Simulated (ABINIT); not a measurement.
# DyO (P-6m2) in ABINIT: single point with PBE+U

Aim: the single point of DyO with PBE+U.

Program: ABINIT 10.8.3 (patched build). These are calculated values, not measurements. Logs are shortened: lines on timing, memory, paths and dates and some standing lists are left out, and cuts for length are marked. The log counts tension as positive stress, the text compression.

## Step 1: The structure

The structure is hexagonal, space group P-6m2 (No. 187). Conventional cell: a = 3.079 Å, b = 3.079 Å, c = 3.005 Å, α = 90.00°, β = 90.00°, γ = 120.00°. Around Dy (site symmetry -6m2) lie 6 O at 2.33 Å. O (site symmetry -6m2) has 6 Dy at 2.33 Å as nearest neighbours.

The cell comes from a database or a generator and needn't be the stable form of this composition.

## Step 2: Single point, PBE+U

Input file run.abi:

```
# Pseudopotentials
pp_dirpath "./"
pseudos "Dy.GGA_PBE-dft.xml, O.GGA_PBE-dft.xml"

# Structure
acell 3*1.0
rprim
     5.8178578113     0.0000000000     0.0000000000
    -2.9089288962     5.0384126623     0.0000000000
     0.0000000000     0.0000000000     5.6779409772
ntypat 2
znucl 66 8
natom 2
typat 1 2
xred
     0.0000000000     0.0000000000     0.0000000000
     0.6666666667     0.3333333333     0.5000000000

# Plane-wave basis
ecut 435.382180 eV
pawecutdg 32.0
pawxcdev 0

# k points
kptopt 1
ngkpt 7 7 6
nshiftk 1
shiftk 0.0 0.0 0.0

# Exchange and correlation
ixc 11

# Bands and occupations
nband 20
occopt 7
tsmear 0.05 eV

# DFT+U
usepawu 1
lpawu 3 -1
upawu 3.0 0.0 eV
jpawu 0.0 0.0 eV

# SCF cycle
nstep 100
tolvrs 1.0e-9

# Output
iomode 3
prtwf 0
prteig 0
prtebands 0
enunit 2
prtden 1
prtvha 1
prtvclmb 1
prtpot 1
```

Potentials or basis: unnamed-code PAW PBE default generated set, frozen core.

The run is started by

```console
$ abinit run.abi > log 2>&1
```

run.abo:

```text
[... set-up lines left out ...]
 ETOT  1  -165.25259546424    -1.653E+02 3.508E+00 5.101E+00
 ETOT  2  -165.92739682730    -6.748E-01 1.280E+00 4.142E+00
 ETOT  3  -165.94109178550    -1.369E-02 2.702E-01 7.986E+00
 ETOT  4  -165.94110454930    -1.276E-05 1.432E-01 1.330E+00
 ETOT  5  -165.93355698355     7.548E-03 5.490E-02 1.197E+00
 ETOT  6  -165.93407647655    -5.195E-04 6.711E-02 9.408E-01
 ETOT  7  -165.95691558600    -2.284E-02 2.536E-02 5.061E-01
 ETOT  8  -165.97534624016    -1.843E-02 3.583E-02 7.053E+00
 ETOT  9  -165.96697743363     8.369E-03 4.855E-02 1.553E+00
 ETOT 10  -165.96468895264     2.288E-03 2.232E-02 6.606E-01
 ETOT 11  -165.96439676425     2.922E-04 4.375E-02 4.138E-01
 ETOT 12  -165.96445661703    -5.985E-05 1.817E-02 9.148E-02
 ETOT 13  -165.96431597441     1.406E-04 3.240E-02 1.288E-01
 ETOT 14  -165.96427217992     4.379E-05 1.123E-02 1.330E-01
 ETOT 15  -165.96414870859     1.235E-04 1.863E-02 5.812E-02
 ETOT 16  -165.96386721227     2.815E-04 5.327E-03 3.221E-02
 ETOT 17  -165.96385621764     1.099E-05 9.248E-03 3.660E-02
 ETOT 18  -165.96387493230    -1.871E-05 2.831E-03 1.330E-02
 ETOT 19  -165.96383774878     3.718E-05 4.208E-03 6.954E-03
 ETOT 20  -165.96382438320     1.337E-05 1.594E-03 5.276E-04
 ETOT 21  -165.96382466118    -2.780E-07 1.860E-03 1.730E-04
 ETOT 22  -165.96382439880     2.624E-07 1.817E-03 1.158E-05
 ETOT 23  -165.96382441612    -1.732E-08 8.101E-04 3.448E-06
 ETOT 24  -165.96382446516    -4.904E-08 1.805E-03 4.210E-08
 ETOT 25  -165.96382447710    -1.194E-08 5.141E-04 3.854E-08
 ETOT 26  -165.96382447735    -2.574E-10 1.750E-03 3.546E-08
 ETOT 27  -165.96382447766    -3.048E-10 4.724E-04 3.550E-08
 ETOT 28  -165.96382447835    -6.952E-10 1.696E-03 3.479E-08
 ETOT 29  -165.96382448032    -1.969E-09 4.330E-04 2.450E-09
 ETOT 30  -165.96382448057    -2.437E-10 1.624E-03 3.430E-10

 At SCF step   30       nres2   =  3.43E-10 < tolvrs=  1.00E-09 =>converged.

 Cartesian components of stress tensor (hartree/bohr^3)
  sigma(1 1)= -8.99935531E-04  sigma(3 2)=  0.00000000E+00
  sigma(2 2)= -8.99935572E-04  sigma(3 1)=  0.00000000E+00
  sigma(3 3)= -9.83219150E-04  sigma(2 1)= -9.02425973E-11

--- !ResultsGS
iteration_state: {dtset: 1, }
comment   : Summary of ground state results
lattice_vectors:
- [  5.8178578,   0.0000000,   0.0000000, ]
- [ -2.9089289,   5.0384127,   0.0000000, ]
- [  0.0000000,   0.0000000,   5.6779410, ]
lattice_lengths: [   5.81786,    5.81786,    5.67794, ]
lattice_angles: [ 90.000,  90.000, 120.000, ] # degrees, (23, 13, 12)
lattice_volume:   1.6643617E+02
convergence: {deltae: -2.437E-10, res2:  3.430E-10, residm:  1.624E-03, diffor: null, }
etotal    :  -1.65963824E+02
entropy   :   0.00000000E+00
fermie    :   4.02013107E-01
cartesian_stress_tensor: # hartree/bohr^3
- [ -8.99935531E-04,  -9.02425973E-11,   0.00000000E+00, ]
- [ -9.02425973E-11,  -8.99935572E-04,   0.00000000E+00, ]
- [  0.00000000E+00,   0.00000000E+00,  -9.83219150E-04, ]
pressure_GPa:   2.7294E+01
xred      :
- [  0.0000E+00,   0.0000E+00,   0.0000E+00, Dy]
- [  6.6667E-01,   3.3333E-01,   5.0000E-01,  O]
cartesian_forces: # hartree/bohr
- [  2.36965976E-26,   1.36812370E-26,  -0.00000000E+00, ]
- [ -2.36965976E-26,  -1.36812370E-26,  -0.00000000E+00, ]
force_length_stats: {min:   2.73624740E-26, max:   2.73624740E-26, mean:   2.73624740E-26, }
...

 Integrated electronic density in atomic spheres:
 ------------------------------------------------
 Atom  Sphere_radius  Integrated_density
    1        2.63806         18.42588574
    2        1.79524          5.80185405

 ---------- DFT+U DATA ---------------------------------------------------

 ====== For Atom     1, occupations for correlated orbitals. lpawu =   3

 == Occupation matrix for correlated orbitals:

 Up component only...
     0.92814    0.00000    0.00000    0.00000    0.00000    0.00000    0.00000
     0.00000    0.42433    0.00000    0.00000    0.00000    0.00000    0.00000
     0.00000    0.00000    0.98730    0.00000    0.00000    0.00000    0.00000
     0.00000    0.00000    0.00000    0.16876    0.00000    0.00000    0.00000
     0.00000    0.00000    0.00000    0.00000    0.98730    0.00000    0.00000
     0.00000    0.00000    0.00000    0.00000    0.00000    0.42433    0.00000
     0.00000    0.00000    0.00000    0.00000    0.00000    0.00000    0.86718

================================================================================

 ----iterations are completed or convergence reached----

 Mean square residual over all n,k,spin=   32.030E-07; max=  16.242E-04
 reduced coordinates (array xred) for    2 atoms
       0.000000000000      0.000000000000      0.000000000000
       0.666666666667      0.333333333333      0.500000000000
 rms dE/dt=  1.9497E-25; max dE/dt=  2.7573E-25; dE/dt below (all hartree)
    1       0.000000000000     -0.000000000000      0.000000000000
    2       0.000000000000     -0.000000000000      0.000000000000

 cartesian coordinates (angstrom) at end:
    1      0.00000000000000     0.00000000000000     0.00000000000000
    2      1.53933888562959     0.88873771940183     1.50231848397408

 cartesian forces (hartree/bohr) at end:
    1      0.00000000000000     0.00000000000000    -0.00000000000000
    2     -0.00000000000000    -0.00000000000000    -0.00000000000000
 frms,max,avg= 1.5797732E-26 2.3696598E-26   0.000E+00  0.000E+00  0.000E+00 h/b

 cartesian forces (eV/Angstrom) at end:
    1      0.00000000000000     0.00000000000000    -0.00000000000000
    2     -0.00000000000000    -0.00000000000000    -0.00000000000000
 frms,max,avg= 8.1235203E-25 1.2185280E-24   0.000E+00  0.000E+00  0.000E+00 e/A
 length scales=  1.000000000000  1.000000000000  1.000000000000 bohr
              =  0.529177210544  0.529177210544  0.529177210544 angstroms
 Fermi (or HOMO) energy (hartree) =   0.40201   Average Vxc (hartree)=  -0.45068
 Eigenvalues (hartree) for nkpt=  32  k points:
 kpt#   1, nband= 20, wtk=  0.00340, kpt=  0.0000  0.0000  0.0000 (reduced coord)
  -1.26240   -0.38548   -0.34916   -0.34916   -0.33632    0.22198    0.22198    0.25187
   0.31985    0.31985    0.35145    0.36628    0.39901    0.39901    0.40535    0.42408
   0.48222    0.60023    0.60023    0.71763
      occupation numbers for kpt#   1
   2.00000    2.00000    2.00000    2.00000    2.00000    2.00000    2.00000    2.00000
   2.00000    2.00000    2.00000    2.00000    1.97920    1.97920    0.01024    0.00000
   0.00000    0.00000    0.00000    0.00000
 prteigrs : prtvol=0 or 1, do not print more k-points.

 Fermi (or HOMO) energy (eV) =  10.93933   Average Vxc (eV)= -12.26370
 Eigenvalues (   eV  ) for nkpt=  32  k points:
 kpt#   1, nband= 20, wtk=  0.00340, kpt=  0.0000  0.0000  0.0000 (reduced coord)
 -34.35161  -10.48955   -9.50123   -9.50123   -9.15185    6.04032    6.04032    6.85365
   8.70366    8.70366    9.56332    9.96700   10.85761   10.85761   11.03011   11.53976
  13.12198   16.33299   16.33299   19.52782
 prteigrs : prtvol=0 or 1, do not print more k-points.

--- !EnergyTerms
iteration_state     : {dtset: 1, }
comment             : Components of total free energy in Hartree
kinetic             :  2.03353086220757E+01
hartree             :  4.54752930497942E+01
xc                  : -9.55981177409996E+00
Ewald energy        : -1.28791011984789E+02
psp_core            :  8.15772941363988E+00
local_psp           : -1.16945101349638E+02
PAW spherical_terms :  1.53642565722061E+01
internal            : -1.65963337450811E+02
'-kT*entropy'       : -4.91711661556749E-04
total_energy        : -1.65963829162473E+02
total_energy_eV     : -4.51610585820205E+03
...

--- !EnergyTermsDC
iteration_state     : {dtset: 1, }
comment             : '"Double-counting" decomposition of free energy'
band_energy         : -6.44096471710517E-01
Ewald energy        : -1.28791011984789E+02
psp_core            :  8.15772941363988E+00
xc_dc               : -4.36718350449212E+01
PAW spherical_terms : -1.01411868112471E+00
internal            : -1.65963332768906E+02
'-kT*entropy'       : -4.91711661556749E-04
total_energy_dc     : -1.65963824480567E+02
total_energy_dc_eV  : -4.51610573080091E+03
...

--- !EnergyTermsWithPAWCore
iteration_state     : {dtset: 1, }
comment             : 'Components of total free energy, including PAW core contributions'
Total energy        : -1.14653075141398E+04
Total energy DC     : -1.14653075094579E+04
Total energy (eV)   : -3.11986911196207E+05
Total energy DC (eV): -3.11986911068805E+05
...

 Cartesian components of stress tensor (hartree/bohr^3)
  sigma(1 1)= -8.99935531E-04  sigma(3 2)=  0.00000000E+00
  sigma(2 2)= -8.99935572E-04  sigma(3 1)=  0.00000000E+00
  sigma(3 3)= -9.83219150E-04  sigma(2 1)= -9.02425973E-11

-Cartesian components of stress tensor (GPa)         [Pressure=  2.7294E+01 GPa]
- sigma(1 1)= -2.64770175E+01  sigma(3 2)=  0.00000000E+00
- sigma(2 2)= -2.64770186E+01  sigma(3 1)=  0.00000000E+00
- sigma(3 3)= -2.89273061E+01  sigma(2 1)= -2.65502888E-06

== END DATASET(S) ==============================================================
================================================================================

 -outvars: echo values of variables after computation  --------
            acell      1.0000000000E+00  1.0000000000E+00  1.0000000000E+00 Bohr
           etotal     -1.6596382448E+02
            fcart      2.3696597596E-26  1.3681236951E-26 -0.0000000000E+00
                      -2.3696597596E-26 -1.3681236951E-26 -0.0000000000E+00
            rprim      5.8178578113E+00  0.0000000000E+00  0.0000000000E+00
                      -2.9089288962E+00  5.0384126623E+00  0.0000000000E+00
                       0.0000000000E+00  0.0000000000E+00  5.6779409772E+00
           strten     -8.9993553147E-04 -8.9993557174E-04 -9.8321914959E-04
                       0.0000000000E+00  0.0000000000E+00 -9.0242597280E-11
           xangst      0.0000000000E+00  0.0000000000E+00  0.0000000000E+00
                       1.5393388856E+00  8.8873771940E-01  1.5023184840E+00
             xred      0.0000000000E+00  0.0000000000E+00  0.0000000000E+00
                       6.6666666667E-01  3.3333333333E-01  5.0000000000E-01
 Calculation completed.
```

It took 60 s on 1 thread of Arm Neoverse V2, shared host; peak memory 0.24 GiB.

What came out:

```
Free energy            : -4516.1057 eV
Pressure               : 27.3 GPa
Band gap on the k mesh : none (metal or under the smearing width)
```

Stress tensor (GPa, compression positive):
```
26.48  0.00  0.00
 0.00 26.48  0.00
 0.00  0.00 28.93
```

Levels at points of the mesh, in eV from the Fermi level:
```csv
k point,band 11,band 12,band 13,band 14,band 15,band 16
"(0.00, 0.00, 0.00)",-1.38,-0.97,-0.08,-0.08,0.09,0.60
"(0.00, 0.00, 0.50)",-0.86,0.01,0.09,0.19,0.19,3.25
```

Eigenvalues of the final occupation matrices:
```csv
site,spin,trace,eigenvalues
atom 1,1,4.79,0.17 0.42 0.42 0.87 0.93 0.99 0.99
```

Caveat: the run has no spin polarisation; U without spin polarisation on a metal has little footing; the atomic spheres overlap.
